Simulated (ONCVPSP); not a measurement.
**Changing the settings of an ONCV potential for Fr**

Aim: generate and test one potential in full, then change one design choice at a time and see what happens to hardness, ghosts and transferability.

Program: ONCVPSP 4.0.1.1 (patched build). Reference atom: PBE, scalar-relativistic, spherical and spin-unpolarised. All values are calculated.

3 further runs of the same task are left out: 2 that didn't finish, 1 set aside as unsound or not needed.

### 1 Settings

The settings as typed:

```json
{"element": "francium (Fr, Z = 87)", "type": "optimised norm-conserving Vanderbilt (ONCV)", "frozen core": "[Xe] 4f14 5d10", "valence charge": "9", "reference configuration": "6s2 6p6 7s1", "partial waves": "6s+7s: rc 2.90 bohr, ncon 4, nbas 9, qcut 3.5 1/bohr, 2 projectors; 6p: rc 2.60 bohr, ncon 3, nbas 7, qcut 5.9 1/bohr, 3 projectors, debl 1.4 Ha; d scattering state at 0.07 Ha: rc 2.95 bohr, ncon 4, nbas 9, qcut 3.8 1/bohr, 1 projector", "local potential": "polynomial inside 2.00 bohr (lpopt 5, dvloc0 0 Ha)", "core correction": "not asked for"}
```

The nodes and maxima of the atom's own shells, from an earlier all-electron run, set the scale for the radii.

All-electron outer shells of the reference configuration (PBE, scalar-relativistic, ld1.x):

| shell | level (eV) | outermost node (bohr) | outermost maximum (bohr) |
| --- | --- | --- | --- |
| 6s | -28.45 | 0.88 | 1.58 |
| 6p | -12.21 | 1.01 | 1.93 |
| 7s | -2.17 | 2.12 | 4.58 |
| 7p | -0.61 | 2.81 | 7.00 |
| 6d | -0.22 | 1.29 | 4.81 |

### 2 Generation of the first potential

Fr.dat reads:

```
# ATOM AND REFERENCE CONFIGURATION
# atsym  z   nc   nv     iexc    psfile
  Fr 87.00   13    3        4      upf
#
#   n    l    f
    1    0    2.00
    2    0    2.00
    2    1    6.00
    3    0    2.00
    3    1    6.00
    3    2   10.00
    4    0    2.00
    4    1    6.00
    4    2   10.00
    4    3   14.00
    5    0    2.00
    5    1    6.00
    5    2   10.00
    6    0    2.00
    6    1    6.00
    7    0    1.00
#
# PSEUDOPOTENTIAL AND OPTIMIZATION
# lmax
    2
#
#   l,   rc,      ep,       ncon, nbas, qcut
    0    2.90    0.00    4    9    3.50
    1    2.60    0.00    3    7    5.90
    2    2.95    0.07    4    9    3.80
#
# LOCAL POTENTIAL
# lloc, lpopt,  rc(5),   dvloc0
    4    5    2.00    0.00
#
# VANDERBILT-KLEINMAN-BYLANDER PROJECTORs
# l, nproj, debl
    0    2    1.70
    1    3    1.40
    2    1    2.20
#
# MODEL CORE CHARGE
# icmod, fcfact, rcfact
    0    0.00    0.00
#
# LOG DERIVATIVE ANALYSIS
# epsh1, epsh2, depsh
   -3.00    5.00    0.02
#
# OUTPUT GRID
# rlmax, drl
    6.00    0.01
#
# TEST CONFIGURATIONS
# ncnf
    4
# nvcnf
#   n    l    f
    3
    6    0    2.00
    6    1    6.00
    7    0    0.00
#
    3
    6    0    2.00
    6    1    6.00
    7    0    0.50
#
    4
    6    0    2.00
    6    1    6.00
    7    0    0.00
    7    1    1.00
#
    3
    6    0    1.00
    6    1    6.00
    7    0    1.00
#
```

Run with:

```
oncvpsp.x < Fr.dat > Fr.out
```

Output in Fr.out (without the consistency checks and plot data):

```text
ONCVPSP  (Optimized Norm-Conservinng Vanderbilt PSeudopotential)
scalar-relativistic version 4.0.1.1, modified

#   n    l    f        energy (Ha)
    1    0    2.00    -3.7271287E+03
    2    0    2.00    -6.8182246E+02
    2    1    6.00    -5.7606115E+02
    3    0    2.00    -1.6818515E+02
    3    1    6.00    -1.3839293E+02
    3    2   10.00    -1.1038571E+02
    4    0    2.00    -4.0691539E+01
    4    1    6.00    -3.0945180E+01
    4    2   10.00    -2.0409460E+01
    4    3   14.00    -8.9731875E+00
    5    0    2.00    -8.1504675E+00
    5    1    6.00    -5.2751474E+00
    5    2   10.00    -2.1175010E+00
    6    0    2.00    -1.0457281E+00
    6    1    6.00    -4.4863360E-01
    7    0    1.00    -7.9727382E-02

Reference configufation results
  iterations    25
  all-electron total energy (Ha)   -2.42585996D+04

Begin loop to  construct optimized pseudo wave functions
and semi-local pseudopoentials for all angular momenta

Calculating optimized projector #   1

 for l=   0

    Fraction of norm inside rc  0.960025
    Optimizing pswf for qcut=   3.51 a_B^-1,  ecut=   6.15 Ha
    Residual kinetic energy error=  3.50D-05 Ha

    Energy error per electron        Cutoff
         Ha          eV             Ha
         0.01000     0.27211        1.64
         0.00100     0.02721        4.19
         0.00010     0.00272        5.55
         0.00001     0.00027       17.90

Calculating optimized projector #   2

 for l=   0

    Fraction of norm inside rc  0.058200
    Optimizing pswf for qcut=   3.51 a_B^-1,  ecut=   6.15 Ha
    Residual kinetic energy error=  3.37D-05 Ha

    Energy error per electron        Cutoff
         Ha          eV             Ha
         0.01000     0.27211        1.20
         0.00100     0.02721        3.60
         0.00010     0.00272        5.42
         0.00001     0.00027        9.82

   Wellstate for l =  1  n =  8
     eigenvalue =   0.9514
     asymptotic potential =   1.4514
     half-point radius =  5.7658

   Wellstate for l =  1  n =  9
     eigenvalue =   2.3514
     asymptotic potential =   2.8514
     half-point radius =  5.1143

Calculating optimized projector #   1

 for l=   1

    Fraction of norm inside rc  0.711753
    Optimizing pswf for qcut=   5.89 a_B^-1,  ecut=  17.36 Ha
    Residual kinetic energy error=  4.50D-08 Ha

    Energy error per electron        Cutoff
         Ha          eV             Ha
         0.01000     0.27211        6.52
         0.00100     0.02721        9.64
         0.00010     0.00272       11.97
         0.00001     0.00027       13.72

Calculating optimized projector #   2

 for l=   1

    Fraction of norm inside rc  0.110294
    Optimizing pswf for qcut=   5.89 a_B^-1,  ecut=  17.36 Ha
    Residual kinetic energy error=  6.69D-08 Ha

    Energy error per electron        Cutoff
         Ha          eV             Ha
         0.01000     0.27211        6.72
         0.00100     0.02721       10.19
         0.00010     0.00272       12.51
         0.00001     0.00027       14.25

Calculating optimized projector #   3

 for l=   1

    Fraction of norm inside rc  0.138331
    Optimizing pswf for qcut=   5.89 a_B^-1,  ecut=  17.36 Ha
    Residual kinetic energy error=  3.53D-07 Ha

    Energy error per electron        Cutoff
         Ha          eV             Ha
         0.01000     0.27211        8.62
         0.00100     0.02721       11.75
         0.00010     0.00272       13.80
         0.00001     0.00027       15.55

   Wellstate for l =  2  n =  6
     eigenvalue =   0.0700
     asymptotic potential =   0.5700
     half-point radius =  5.9607

Calculating optimized projector #   1

 for l=   2

    Fraction of norm inside rc  0.366482
    Optimizing pswf for qcut=   3.80 a_B^-1,  ecut=   7.21 Ha
    Residual kinetic energy error=  4.43D-06 Ha

    Energy error per electron        Cutoff
         Ha          eV             Ha
         0.01000     0.27211        1.95
         0.00100     0.02721        2.82
         0.00010     0.00272        4.08
         0.00001     0.00027        6.67

Construct Vanderbilt / Kleinmman-Bylander projectors

B matrix Hermiticity error, ll=   0
   1   2    5.2643E-05

  Orthonormal projector coefficients  4.0190E+00  6.8530E-01

B matrix Hermiticity error, ll=   1
   1   2   -1.0365E-04
   1   3    1.9332E-04
   2   3    7.4452E-05

  Orthonormal projector coefficients  5.9795E+00  1.0132E+00  9.2134E-02

Pseudoatom total energy  -19.321692

Diagnostic tests using Vanderbilt-Kleinman-Bylander pseudopotentials
  1 or more projectors used as specified by nproj input data

   l    rcore       rmatch      e in        delta e   norm test  slope test

   0   2.9148514   3.0033526  -1.0457281   0.0000004   1.0000930   1.0000882
   0   2.9148514   3.0033526  -0.0797274   0.0000004   1.0000149   1.0000125

   1   2.6016854   2.6806782  -0.4486336  -0.0000014   1.0000643   1.0000703
   1   2.6016854   2.6806782   0.9513664   0.0000139   1.0001964   1.0001964
   1   2.6016854   2.6806782   2.3513664   0.0000484   1.0002266   1.0002266

   2   2.9676341   3.0577379   0.0700000   0.0000010   1.0000008   1.0000008

 Testing for bound ghosts
   n   l    E NL Schr. Eq   E Basis Diag.   E Cutoff

   1   0       -1.045728       -1.045728     41.33
   2   0       -0.079727       -0.061569     41.33

   2   1       -0.448635       -0.448563     44.72

   3   2       -0.008116        0.015843     38.96

 Testing for highly-localized positive-energy ghosts
       l    <radius>/rc     E Basis Diag.   E Cutoff

       0        0.992226        1.291101     41.33  WARNING - GHOST(+)

       1        0.854011        7.178503     44.72  WARNING - GHOST(+)

Test configuration 0

   n   l     f        eae           eps        diff
   1   0  2.0000-3727.12866020
   2   0  2.0000 -681.82246251
   2   1  6.0000 -576.06114820
   3   0  2.0000 -168.18515106
   3   1  6.0000 -138.39292918
   3   2 10.0000 -110.38571366
   4   0  2.0000  -40.69153879
   4   1  6.0000  -30.94518012
   4   2 10.0000  -20.40946043
   4   3 14.0000   -8.97318746
   5   0  2.0000   -8.15046751
   5   1  6.0000   -5.27514736
   5   2 10.0000   -2.11750101
   6   0  2.0000   -1.04572810   -1.04572770    3.98D-07
   6   1  6.0000   -0.44863360   -0.44863505   -1.45D-06
   7   0  1.0000   -0.07972738   -0.07972700    3.86D-07

    Total energies and differences
      AE_ref= -2.42585996D+04  AE_tst= -2.42585996D+04  dif=  0.00D+00
      PS_ref= -1.93216916D+01  PS_tst= -1.93216916D+01  dif=  2.49D-14
      PSP excitation error= -2.49D-14

Test configuration 1

   n   l     f        eae           eps        diff
   1   0  2.0000-3727.32409134
   2   0  2.0000 -682.01783622
   2   1  6.0000 -576.25650501
   3   0  2.0000 -168.38054762
   3   1  6.0000 -138.58832229
   3   2 10.0000 -110.58110836
   4   0  2.0000  -40.88690573
   4   1  6.0000  -31.14053488
   4   2 10.0000  -20.60480503
   4   3 14.0000   -9.16852902
   5   0  2.0000   -8.34564629
   5   1  6.0000   -5.47022407
   5   2 10.0000   -2.31235274
   6   0  2.0000   -1.23991364   -1.24032951   -4.16D-04
   6   1  6.0000   -0.63997185   -0.63995730    1.46D-05

    Total energies and differences
      AE_ref= -2.42585996D+04  AE_tst= -2.42584513D+04  dif=  1.48D-01
      PS_ref= -1.93216916D+01  PS_tst= -1.91734014D+01  dif=  1.48D-01
      PSP excitation error= -8.03D-07

Test configuration 2

   n   l     f        eae           eps        diff
   1   0  2.0000-3727.22023978
   2   0  2.0000 -681.91402233
   2   1  6.0000 -576.15270152
   3   0  2.0000 -168.27672063
   3   1  6.0000 -138.48449747
   3   2 10.0000 -110.47728251
   4   0  2.0000  -40.78309841
   4   1  6.0000  -31.03673531
   4   2 10.0000  -20.50101194
   4   3 14.0000   -9.06473795
   5   0  2.0000   -8.24195977
   5   1  6.0000   -5.36660207
   5   2 10.0000   -2.20887286
   6   0  2.0000   -1.13689705   -1.13705620   -1.59D-04
   6   1  6.0000   -0.53878084   -0.53877654    4.29D-06
   7   0  0.5000   -0.14720391   -0.14719610    7.81D-06

    Total energies and differences
      AE_ref= -2.42585996D+04  AE_tst= -2.42585432D+04  dif=  5.64D-02
      PS_ref= -1.93216916D+01  PS_tst= -1.92653241D+01  dif=  5.64D-02
      PSP excitation error= -2.69D-06

Test configuration 3

   n   l     f        eae           eps        diff
   1   0  2.0000-3727.18342859
   2   0  2.0000 -681.87724762
   2   1  6.0000 -576.11591103
   3   0  2.0000 -168.24000207
   3   1  6.0000 -138.44777689
   3   2 10.0000 -110.44056201
   4   0  2.0000  -40.74639883
   4   1  6.0000  -31.00003314
   4   2 10.0000  -20.46430839
   4   3 14.0000   -9.02803675
   5   0  2.0000   -8.20525668
   5   1  6.0000   -5.32986885
   5   2 10.0000   -2.17209042
   6   0  2.0000   -1.10025490   -1.10060718   -3.52D-04
   6   1  6.0000   -0.50129179   -0.50128502    6.77D-06
   7   1  1.0000   -0.04676825   -0.04676833   -7.26D-08

    Total energies and differences
      AE_ref= -2.42585996D+04  AE_tst= -2.42585406D+04  dif=  5.90D-02
      PS_ref= -1.93216916D+01  PS_tst= -1.92626613D+01  dif=  5.90D-02
      PSP excitation error=  1.32D-05

Test configuration 4

   n   l     f        eae           eps        diff
   1   0  2.0000-3727.55552944
   2   0  2.0000 -682.24652312
   2   1  6.0000 -576.48512674
   3   0  2.0000 -168.60891491
   3   1  6.0000 -138.81665944
   3   2 10.0000 -110.80939628
   4   0  2.0000  -41.11451776
   4   1  6.0000  -31.36793746
   4   2 10.0000  -20.83198665
   4   3 14.0000   -9.39558930
   5   0  2.0000   -8.56912105
   5   1  6.0000   -5.69197585
   5   2 10.0000   -2.52765260
   6   0  1.0000   -1.41137547   -1.42558576   -1.42D-02
   6   1  6.0000   -0.78066971   -0.78337530   -2.71D-03
   7   0  1.0000   -0.27794790   -0.27854787   -6.00D-04

    Total energies and differences
      AE_ref= -2.42585996D+04  AE_tst= -2.42573756D+04  dif=  1.22D+00
      PS_ref= -1.93216916D+01  PS_tst= -1.80901047D+01  dif=  1.23D+00
      PSP excitation error= -7.54D-03
```

Run time: 6.8 s. Hardware: 1 thread of Neoverse-N1, shared host.

All-electron and pseudo partial waves u(r) = r·R(r), from the program's wave files:

```csv
r (bohr),6p AE,6p PS,6s AE,6s PS
0.148,-0.1274,0.0025,-0.1549,0.1095
0.295,0.2538,0.0118,0.3118,0.2171
0.443,-0.0422,0.0333,-0.1872,0.3225
0.590,-0.3418,0.0730,-0.4828,0.4222
0.738,-0.3687,0.1357,-0.3374,0.5150
0.885,-0.2005,0.2204,0.0120,0.5970
1.033,0.0425,0.3235,0.3692,0.6670
1.180,0.2779,0.4341,0.6395,0.7216
1.328,0.4724,0.5423,0.8082,0.7592
1.475,0.6136,0.6355,0.8866,0.7777
1.623,0.7060,0.7067,0.8984,0.7769
1.770,0.7561,0.7510,0.8650,0.7578
1.918,0.7732,0.7688,0.8035,0.7224
2.065,0.7654,0.7631,0.7278,0.6744
2.213,0.7399,0.7391,0.6460,0.6161
2.360,0.7026,0.7024,0.5653,0.5518
2.508,0.6577,0.6577,0.4884,0.4840
2.655,0.6093,0.6093,0.4184,0.4176
2.802,0.5596,0.5595,0.3558,0.3557
2.950,0.5100,0.5099,0.3002,0.3002
3.098,0.4621,0.4620,0.2521,0.2520
3.245,0.4170,0.4170,0.2109,0.2109
3.393,0.3746,0.3746,0.1757,0.1757
3.540,0.3356,0.3356,0.1461,0.1461
3.688,0.2997,0.2997,0.1210,0.1210
3.835,0.2672,0.2672,0.1002,0.1001
```

### 3 Transferability, from the output's test configurations

Excitation and ionisation energies from 6s2 6p6 7s1, with the error of the potential.

| valence configuration | charge | ΔE all-electron (eV) | error AE − PS (meV) |
| --- | --- | --- | --- |
| 6s2 6p6 7s0 | +1 | 4.035 | 0.0 |
| 6s2 6p6 7s0.5 | +0.5 | 1.534 | -0.1 |
| 6s2 6p6 7s0 7p1 | 0 | 1.607 | +0.4 |
| 6s1 6p6 7s1 | +1 | 33.308 | -205 |

(Part 1 of 3 ends here.)
